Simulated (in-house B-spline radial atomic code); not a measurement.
**Ra³¹⁺: excited configurations in jj coupling**

Aim: the energies of several excited configurations of Ra³¹⁺ above a reference configuration, each from its own self-consistent run.

Method: Dirac-Hartree-Fock, average of configuration, Fermi nucleus, basis-set limit. Code: in-house B-spline radial atomic code version 1.

## Step 1: What is computed

```
element       : radium (Z = 88)
charge        : +31
electrons     : 57
configuration : 1s2 2s2 2p6 3s2 3p6 3d10 4s2 4p6 4d10 4f-6 4f+5
Hamiltonian   : Dirac-Coulomb
nucleus       : Fermi, rms radius 5.721 fm
```

In configurations, a minus sign after the shell means j = l − 1/2 and a plus sign j = l + 1/2; the count of electrons follows.

Input settings:

```ini
Z = 88
electrons = 57.0
configuration = 1s2 2s2 2p6 3s2 3p6 3d10 4s2 4p6 4d10 4f-6 4f+5
hamiltonian = dirac
method = hf
spin_polarised = False
nucleus = fermi
rms_radius = 5.7211
mass_number = 226
atomic_mass = 226.025408186
speed_of_light = 137.035999084
```

From the earlier run of the reference: total energy -24564.187086 hartree. Levels, eight at most:

| orbital | occupation | energy (eV) | <r> (bohr) |
| --- | --- | --- | --- |
| 3d5/2 | 6 | -4113.17 | 0.1478 |
| 4s1/2 | 2 | -2148.36 | 0.3379 |
| 4p1/2 | 2 | -1999.54 | 0.3363 |
| 4p3/2 | 4 | -1803.36 | 0.3669 |
| 4d3/2 | 4 | -1564.44 | 0.3618 |
| 4d5/2 | 6 | -1520.07 | 0.3716 |
| 4f5/2 | 6 | -1213.46 | 0.3535 |
| 4f7/2 | 5 | -1201.21 | 0.3581 |

## Step 2: Configuration 1s2 2s2 2p6 3s2 3p6 3d10 4s2 4p6 4d-4 4d+5 4f-6 4f+5 6s1

Changes to the settings of step 1:

```diff
@@ -2,3 +2,3 @@
 electrons = 57.0
-configuration = 1s2 2s2 2p6 3s2 3p6 3d10 4s2 4p6 4d10 4f-6 4f+5
+configuration = 1s2 2s2 2p6 3s2 3p6 3d10 4s2 4p6 4d-4 4d+5 4f-6 4f+5 6s1
 hamiltonian = dirac
```

The program writes no log. Results of the run, from its result record (rounded, main fields):

```text
status: converged
iterations: 9
energy [hartree]: {"total": -24531.7927542, "kinetic": 29417.479485, "nuclear": -60610.3414515, "coulomb": 7048.18103035, "exact_exchange": -387.111818016}
breit [hartree]: {"gaunt": 35.36278, "retardation": -3.721008, "frequency_dependence": -0.8002233}
qed [hartree]: {"self_energy": 27.99024, "uehling": -6.536114, "wichmann_kroll": 0.330041}
recoil [hartree]: 0.03498985
total_with_corrections [hartree]: -24479.1320542
orbitals [hartree, bohr; first row names the columns]:
  - ["name", "occ", "eps", "<r>"]
  - ["1s1/2", 2.0, -3883.7945, 0.014565]
  - ["2s1/2", 2.0, -750.20048, 0.060413]
  - ["2p1/2", 2.0, -722.77417, 0.049261]
  - ["2p3/2", 4.0, -609.48474, 0.058897]
  - ["3s1/2", 2.0, -216.27578, 0.15664]
  - ["3p1/2", 2.0, -203.96568, 0.14769]
  - ["3p3/2", 4.0, -177.65927, 0.16479]
  - ["3d3/2", 4.0, -158.16098, 0.14276]
  - ["3d5/2", 6.0, -152.54212, 0.14792]
  - ["4s1/2", 2.0, -80.024629, 0.33688]
  - ["4p1/2", 2.0, -74.599052, 0.33515]
  - ["4p3/2", 4.0, -67.214256, 0.36555]
  - ["4d3/2", 4.0, -58.570038, 0.35986]
  - ["4d5/2", 5.0, -56.906026, 0.36934]
  - ["4f5/2", 6.0, -45.696177, 0.35038]
  - ["4f7/2", 5.0, -45.156986, 0.35482]
  - ["6s1/2", 1.0, -23.353113, 1.0391]
sum_r [bohr^k]: {"-1": 688.8569, "1": 14.21827, "2": 5.779114}
energy_minus_base [hartree]: 32.3943319
energy_minus_base_with_corrections [hartree]: 32.3869345
```

Wall time 0.87 s (1 thread, shared host).

energy_minus_base is the energy less that of the reference run.

## Step 3: Run with 1s2 2s2 2p6 3s2 3p6 3d10 4s2 4p6 4d10 4f-4 4f+6 6s1

Changes to the settings of step 2:

```diff
@@ -2,3 +2,3 @@
 electrons = 57.0
-configuration = 1s2 2s2 2p6 3s2 3p6 3d10 4s2 4p6 4d-4 4d+5 4f-6 4f+5 6s1
+configuration = 1s2 2s2 2p6 3s2 3p6 3d10 4s2 4p6 4d10 4f-4 4f+6 6s1
 hamiltonian = dirac
```

From the record:

```text
status: converged
iterations: 9
energy [hartree]: {"total": -24542.7218429, "kinetic": 29427.8106827, "nuclear": -60629.5218936, "coulomb": 7046.34142299, "exact_exchange": -387.352054926}
breit [hartree]: {"gaunt": 35.3794, "retardation": -3.727946, "frequency_dependence": -0.8010772}
qed [hartree]: {"self_energy": 27.99406, "uehling": -6.535882, "wichmann_kroll": 0.3300295}
recoil [hartree]: 0.03500638
total_with_corrections [hartree]: -24490.0482565
orbitals [hartree, bohr; first row names the columns]:
  - ["name", "occ", "eps", "<r>"]
  - ["1s1/2", 2.0, -3883.5721, 0.014565]
  - ["2s1/2", 2.0, -750.07198, 0.06042]
  - ["2p1/2", 2.0, -722.59577, 0.049266]
  - ["2p3/2", 4.0, -609.372, 0.058909]
  - ["3s1/2", 2.0, -216.37114, 0.15667]
  - ["3p1/2", 2.0, -203.97063, 0.14768]
  - ["3p3/2", 4.0, -177.79749, 0.16486]
  - ["3d3/2", 4.0, -158.07656, 0.14268]
  - ["3d5/2", 6.0, -152.72345, 0.14785]
  - ["4s1/2", 2.0, -80.139872, 0.33673]
  - ["4p1/2", 2.0, -74.544052, 0.33505]
  - ["4p3/2", 4.0, -67.421549, 0.3652]
  - ["4d3/2", 4.0, -58.381113, 0.36]
  - ["4d5/2", 6.0, -57.058799, 0.36905]
  - ["4f5/2", 4.0, -45.698222, 0.35001]
  - ["4f7/2", 6.0, -45.359961, 0.35414]
  - ["6s1/2", 1.0, -23.360328, 1.0388]
sum_r [bohr^k]: {"-1": 689.0749, "1": 14.23234, "2": 5.788918}
energy_minus_base [hartree]: 21.4652432
energy_minus_base_with_corrections [hartree]: 21.4707323
```

It took 0.87 s on 1 thread, shared host.

## Step 4: Configuration 1s2 2s2 2p6 3s2 3p6 3d10 4s2 4p6 4d10 4f-6 4f+4 8p-1

Changes to the settings of step 3:

```diff
@@ -2,3 +2,3 @@
 electrons = 57.0
-configuration = 1s2 2s2 2p6 3s2 3p6 3d10 4s2 4p6 4d10 4f-4 4f+6 6s1
+configuration = 1s2 2s2 2p6 3s2 3p6 3d10 4s2 4p6 4d10 4f-6 4f+4 8p-1
 hamiltonian = dirac
```

From the record:

```text
status: converged
iterations: 9
energy [hartree]: {"total": -24531.1824199, "kinetic": 29414.9504607, "nuclear": -60577.4728605, "coulomb": 7019.99557716, "exact_exchange": -388.655597204}
breit [hartree]: {"gaunt": 35.39819, "retardation": -3.726863, "frequency_dependence": -0.8009072}
qed [hartree]: {"self_energy": 27.97545, "uehling": -6.532149, "wichmann_kroll": 0.3298529}
recoil [hartree]: 0.03497145
total_with_corrections [hartree]: -24478.5038754
orbitals [hartree, bohr; first row names the columns]:
  - ["name", "occ", "eps", "<r>"]
  - ["1s1/2", 2.0, -3884.1013, 0.014565]
  - ["2s1/2", 2.0, -750.56995, 0.06042]
  - ["2p1/2", 2.0, -723.11155, 0.049266]
  - ["2p3/2", 4.0, -609.87423, 0.058907]
  - ["3s1/2", 2.0, -216.85279, 0.15668]
  - ["3p1/2", 2.0, -204.55021, 0.14773]
  - ["3p3/2", 4.0, -178.23509, 0.16482]
  - ["3d3/2", 4.0, -158.72779, 0.14283]
  - ["3d5/2", 6.0, -153.10412, 0.14774]
  - ["4s1/2", 2.0, -80.61485, 0.33676]
  - ["4p1/2", 2.0, -75.172784, 0.3349]
  - ["4p3/2", 4.0, -67.84325, 0.36519]
  - ["4d3/2", 4.0, -59.121183, 0.35947]
  - ["4d5/2", 6.0, -57.379986, 0.36923]
  - ["4f5/2", 6.0, -46.275059, 0.3496]
  - ["4f7/2", 4.0, -45.782202, 0.35414]
  - ["8p1/2", 1.0, -11.00558, 2.1595]
sum_r [bohr^k]: {"-1": 688.4833, "1": 15.34093, "2": 9.776059}
energy_minus_base [hartree]: 33.0046662
energy_minus_base_with_corrections [hartree]: 33.0151133
```

Wall time 0.91 s (1 thread, shared host).

## Step 5: Run with 1s2 2s2 2p6 3s2 3p6 3d10 4s2 4p6 4d10 4f-3 4f+7 6f-1

Changes to the settings of step 4:

```diff
@@ -2,3 +2,3 @@
 electrons = 57.0
-configuration = 1s2 2s2 2p6 3s2 3p6 3d10 4s2 4p6 4d10 4f-6 4f+4 8p-1
+configuration = 1s2 2s2 2p6 3s2 3p6 3d10 4s2 4p6 4d10 4f-3 4f+7 6f-1
 hamiltonian = dirac
```

From the record:

```text
status: converged
iterations: 9
energy [hartree]: {"total": -24535.8804216, "kinetic": 29416.4344816, "nuclear": -60602.735957, "coulomb": 7038.36457109, "exact_exchange": -387.943517359}
breit [hartree]: {"gaunt": 35.35654, "retardation": -3.726386, "frequency_dependence": -0.801485}
qed [hartree]: {"self_energy": 27.97827, "uehling": -6.531978, "wichmann_kroll": 0.3298423}
recoil [hartree]: 0.03498037
total_with_corrections [hartree]: -24483.2406398
orbitals [hartree, bohr; first row names the columns]:
  - ["name", "occ", "eps", "<r>"]
  - ["1s1/2", 2.0, -3883.8061, 0.014565]
  - ["2s1/2", 2.0, -750.25285, 0.060419]
  - ["2p1/2", 2.0, -722.791, 0.049265]
  - ["2p3/2", 4.0, -609.56166, 0.058907]
  - ["3s1/2", 2.0, -216.51246, 0.15667]
  - ["3p1/2", 2.0, -204.0839, 0.14765]
  - ["3p3/2", 4.0, -177.97094, 0.16487]
  - ["3d3/2", 4.0, -158.1608, 0.14259]
  - ["3d5/2", 6.0, -152.92933, 0.14789]
  - ["4s1/2", 2.0, -80.263258, 0.33678]
  - ["4p1/2", 2.0, -74.610534, 0.33508]
  - ["4p3/2", 4.0, -67.585428, 0.36512]
  - ["4d3/2", 4.0, -58.393453, 0.36017]
  - ["4d5/2", 6.0, -57.27601, 0.36884]
  - ["4f5/2", 3.0, -45.799276, 0.34983]
  - ["4f7/2", 7.0, -45.526931, 0.35398]
  - ["6f5/2", 1.0, -16.811615, 1.2446]
sum_r [bohr^k]: {"-1": 688.7704, "1": 14.43982, "2": 6.345608}
energy_minus_base [hartree]: 28.3066645
energy_minus_base_with_corrections [hartree]: 28.2783489
```

It took 0.9 s on 1 thread, shared host.

## Step 6: Energies above the reference

| net move | configuration | energy above the reference (eV) | with Breit, QED, recoil (eV) | largest <r> (bohr) |
| --- | --- | --- | --- | --- |
| 2×4f5/2 → 4f7/2, 6s | 1s2 2s2 2p6 3s2 3p6 3d10 4s2 4p6 4d10 4f-4 4f+6 6s1 | 584.10 | 584.25 | 1.04 |
| 3×4f5/2 → 2×4f7/2, 6f5/2 | 1s2 2s2 2p6 3s2 3p6 3d10 4s2 4p6 4d10 4f-3 4f+7 6f-1 | 770.26 | 769.49 | 1.24 |
| 4d5/2 → 6s | 1s2 2s2 2p6 3s2 3p6 3d10 4s2 4p6 4d-4 4d+5 4f-6 4f+5 6s1 | 881.49 | 881.29 | 1.04 |
| 4f7/2 → 8p1/2 | 1s2 2s2 2p6 3s2 3p6 3d10 4s2 4p6 4d10 4f-6 4f+4 8p-1 | 898.10 | 898.39 | 2.16 |

What this shows: The lowest of them is 2×4f5/2 → 4f7/2, 6s at 584.10 eV and the highest 4f7/2 → 8p1/2 at 898.10 eV. Two partly filled shells share a symmetry and can mix in the average, which may lower the energy, for: 3×4f5/2 → 2×4f7/2, 6f5/2. These are averages over configurations, without correlation, not spectroscopic levels.
